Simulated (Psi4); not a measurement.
# CCSD/def2-SVP (core potential) run of SnHCl3O (SMILES [OH][Sn]([Cl])([Cl])[Cl])

Aim: the energy change on altering one bond length of SnHCl3O at CCSD/def2-SVP (core potential), from 2 runs. 

The calculation is run with Psi4 1.11.

1 further run of the same task is left out (set aside as unsound or not needed).

## Step 1: The molecule

The species is SnHCl3O (6 atoms), meant as a singlet with charge 0. As SMILES, `[OH][Sn]([Cl])([Cl])[Cl]`. The shape is that of a PBE0-D4/def2-TZVP optimisation.

Bond lengths: O1–Sn2 1.932 Å, Sn2–Cl3 2.281 Å, Sn2–Cl4 2.296 Å, Sn2–Cl5 2.296 Å, O1–H6 0.962 Å. Angles: O1–Sn2–Cl3 106.3°, O1–Sn2–Cl4 110.7°, O1–Sn2–Cl5 110.6°, Cl3–Sn2–Cl4 110.5°, Cl3–Sn2–Cl5 110.6°, Cl4–Sn2–Cl5 108.2°, Sn2–O1–H6 113.2°.

## Step 2: The energy at CCSD/def2-SVP (core potential)

Contents of job.json:

```json
{
 "schema_name": "qcschema_input",
 "schema_version": 1,
 "molecule": {
  "schema_name": "qcschema_molecule",
  "schema_version": 2,
  "symbols": ["O", "Sn", "Cl", "Cl", "Cl", "H"],
  "geometry": [-1.27424233, 0.90234422, 2.57683054, 0.47602201, -0.37983495, -0.35885899, 3.64943909, -2.89071405, 1.12495396, -2.22118409, -2.66697048, -2.87143885, 2.08814737, 2.88353309, -2.71969384, -2.63824664, 2.03051072, 2.1610908],
  "molecular_charge": 0,
  "molecular_multiplicity": 1,
  "fix_symmetry": "c1"
 },
 "driver": "energy",
 "model": {
  "method": "ccsd",
  "basis": "def2-SVP"
 },
 "keywords": {
  "puream": true,
  "e_convergence": 1e-09,
  "d_convergence": 1e-08,
  "scf_type": "pk",
  "num_frozen_docc": 20
 }
}
```

The run is started by

```
$ psi4 --qcschema job.json -n 1 --memory 1600MB
```

stdout:

```text
[...]
    !!!  WARNING: ECP capability is in beta. Please check occupations closely.  !!!
[...]
  Running in c1 symmetry.
[...]
  Nuclear repulsion =  508.647711443003288
[...]
  Multiplicity = 1
[...]
  Nalpha       = 41
  Nbeta        = 41
[...]
    Number of basis functions: 99
[...]
   @RHF iter   1: -1666.80543737837843   -1.91690e+00   5.51133e-03 ADIIS/DIIS
[...]
   @RHF iter  12: -1666.94356846967457   -4.54747e-12   3.17585e-09 DIIS
[...]
    Orbital Energies [Eh]
    ---------------------
    Doubly Occupied:
       1A   -104.815061     2A   -104.814868     3A   -104.814661
       4A    -20.584802     5A    -10.577668     6A    -10.577481
       7A    -10.577444     8A     -8.052222     9A     -8.052042
      10A     -8.052035    11A     -8.049407    12A     -8.049365
      13A     -8.049218    14A     -8.049177    15A     -8.049098
      16A     -8.049082    17A     -5.974632    18A     -4.166766
      19A     -4.166301    20A     -4.164056    21A     -1.453838
      22A     -1.440753    23A     -1.440601    24A     -1.430444
      25A     -1.430442    26A     -1.304963    27A     -1.116235
      28A     -1.090242    29A     -1.089623    30A     -0.723295
      31A     -0.644298    32A     -0.564778    33A     -0.558411
      34A     -0.534861    35A     -0.516108    36A     -0.492016
[...]
  @RHF Final Energy: -1666.94356846967457
   => Energetics <=
    Nuclear Repulsion Energy =            508.6477114430032884
    One-Electron Energy =               -3399.3241518642507799
    Two-Electron Energy =                1223.7328719515730882
    Total Energy =                      -1666.9435684696745739
[...]
 Multipole Moments:
 ------------------------------------------------------------------------------------
     Multipole            Electronic (a.u.)      Nuclear  (a.u.)        Total (a.u.)
 ------------------------------------------------------------------------------------
 L = 1.  Multiply by 2.5417464519 to convert [e a0] to [Debye]
 Dipole X            :         -4.6600308            4.1792017           -0.4808291
 Dipole Y            :          3.3978140           -3.0013746            0.3964394
 Dipole Z            :          8.1033040           -8.2076016           -0.1042976
 Magnitude           :                                                    0.6318535
[...]
      * MP2 total energy                      = -1667.629207159460293
[...]
      * CCSD total energy                     = -1667.668924660489211
[...]
```

The result, in JSON:

```text
{
 "driver": "energy",
 "model": {
  "method": "ccsd",
  "basis": "def2-SVP"
 },
 "success": true,
 "return_result": -1667.6689246604892,
 "properties": {
  "calcinfo_nbasis": 99,
  "calcinfo_nmo": 99,
  "calcinfo_nalpha": 41,
  "calcinfo_nbeta": 41,
  "calcinfo_natom": 6,
  "nuclear_repulsion_energy": 508.6477114430033,
  "return_energy": -1667.6689246604892,
  "scf_one_electron_energy": -3399.324151864251,
  "scf_two_electron_energy": 1223.732871951573,
  "scf_dipole_moment": [-0.4808290920392446, 0.3964394123391246, -0.10429763273304182],
  "scf_total_energy": -1666.9435684696746,
  "scf_iterations": 12,
  "mp2_same_spin_correlation_energy": -0.1888541143213468,
  "mp2_opposite_spin_correlation_energy": -0.49678457546573007,
  "mp2_singles_energy": -7.523201028243368e-28,
  "mp2_doubles_energy": -0.6856386897870769,
  "mp2_correlation_energy": -0.6856386897870769,
  "mp2_total_energy": -1667.6292071594603,
  "ccsd_same_spin_correlation_energy": -0.17553273530675317,
  "ccsd_opposite_spin_correlation_energy": -0.5498234555092932,
  "ccsd_singles_energy": 0.0,
  "ccsd_doubles_energy": -0.7253561908160464,
  "ccsd_correlation_energy": -0.7253561908160463,
  "ccsd_total_energy": -1667.6689246604892,
  "ccsd_iterations": 17
 }
}
```

Run time: 40 s. Hardware: 1 thread of Intel Xeon 6975P-C (Granite Rapids), shared host; peak memory 0.69 GiB.

## Step 3: The distorted shape at the same level

Contents of job.dat:

```
memory 1600 MB

molecule molecule1 {
  0 1
  O     -0.246110     0.840590     1.762480
  Sn     0.680090     0.162090     0.208980
  Cl     2.359390    -1.166610     0.994180
  Cl    -1.175400    -1.411300    -1.519500
  Cl     1.533190     1.888990    -1.040320
  H     -0.967910     1.437590     1.542480
  symmetry c1
}

set basis def2-SVP
set puream true
set e_convergence 1e-09
set d_convergence 1e-08
set scf_type pk
set num_frozen_docc 20

result, w = energy('ccsd', return_wfn=True)
```

The run is started by

```
$ psi4 -i job.dat -o job.out -n 1
```

job.out:

```text
[...]
    !!!  WARNING: ECP capability is in beta. Please check occupations closely.  !!!
[...]
  Running in c1 symmetry.
[...]
  Nuclear repulsion =  474.388312503888869
[...]
  Multiplicity = 1
[...]
  Nalpha       = 41
  Nbeta        = 41
[...]
    Number of basis functions: 99
[...]
   @RHF iter   1: -1666.69634236527554   -2.13418e+00   5.73514e-03 ADIIS/DIIS
[...]
   @RHF iter  13: -1666.87924157401517   -1.40972e-11   6.10795e-09 DIIS
[...]
    Orbital Energies [Eh]
    ---------------------
    Doubly Occupied:
       1A   -104.839462     2A   -104.838702     3A   -104.763386
       4A    -20.611161     5A    -10.601656     6A    -10.601087
       7A    -10.520178     8A     -8.076190     9A     -8.075661
      10A     -8.073195    11A     -8.073178    12A     -8.072574
      13A     -8.072530    14A     -7.994622    15A     -7.992231
      16A     -7.992204    17A     -6.002926    18A     -4.194383
      19A     -4.193911    20A     -4.191785    21A     -1.479618
      22A     -1.467064    23A     -1.461610    24A     -1.457037
      25A     -1.456929    26A     -1.327413    27A     -1.128100
      28A     -1.110605    29A     -1.010418    30A     -0.741785
      31A     -0.652386    32A     -0.572392    33A     -0.569716
      34A     -0.541423    35A     -0.520459    36A     -0.509239
[...]
  @RHF Final Energy: -1666.87924157401517
   => Energetics <=
    Nuclear Repulsion Energy =            474.3883125038888693
    One-Electron Energy =               -3330.4069031130470648
    Two-Electron Energy =                1189.1393490351431410
    Total Energy =                      -1666.8792415740151682
[...]
 Multipole Moments:
 ------------------------------------------------------------------------------------
     Multipole            Electronic (a.u.)      Nuclear  (a.u.)        Total (a.u.)
 ------------------------------------------------------------------------------------
 L = 1.  Multiply by 2.5417464519 to convert [e a0] to [Debye]
 Dipole X            :          0.3059173            0.0186427            0.3245600
 Dipole Y            :          7.5860484           -6.5293817            1.0566667
 Dipole Z            :         12.6696306          -12.0833664            0.5862642
 Magnitude           :                                                    1.2512351
[...]
      * MP2 total energy                      = -1667.569042450931192
[...]
      * CCSD total energy                     = -1667.610145521890900
[...]
```

Run time: 47 s. Hardware: 1 thread of Intel Xeon 6975P-C (Granite Rapids), shared host; peak memory 0.69 GiB.

## Step 4: Outcome

Level: CCSD/def2-SVP (core potential), 20 core orbitals frozen.

```
                                                           quantity           value
                                          first shape: total energy  -1667.66892 Eh
                   first shape: HOMO energy (Hartree–Fock orbitals)       -12.95 eV
                   first shape: LUMO energy (Hartree–Fock orbitals)         1.26 eV
                 first shape: HOMO–LUMO gap (Hartree–Fock orbitals)        14.21 eV
          first shape: correlation energy (20 core orbitals frozen)      -725.4 mEh
                                         first shape: T1 diagnostic           0.010
                                      distorted shape: total energy  -1667.61015 Eh
               distorted shape: HOMO energy (Hartree–Fock orbitals)       -11.53 eV
               distorted shape: LUMO energy (Hartree–Fock orbitals)        -1.21 eV
             distorted shape: HOMO–LUMO gap (Hartree–Fock orbitals)        10.32 eV
      distorted shape: correlation energy (20 core orbitals frozen)      -730.9 mEh
                                     distorted shape: T1 diagnostic           0.013
energy change with the Sn2–Cl4 bond stretched from 2.296 to 2.984 Å        1.599 eV
```

**Reading.** With the Sn2–Cl4 bond stretched from 2.296 to 2.984 Å the energy rises by 1.60 eV (37 kcal/mol). The first shape isn't relaxed at this level, so the change isn't measured from a minimum.
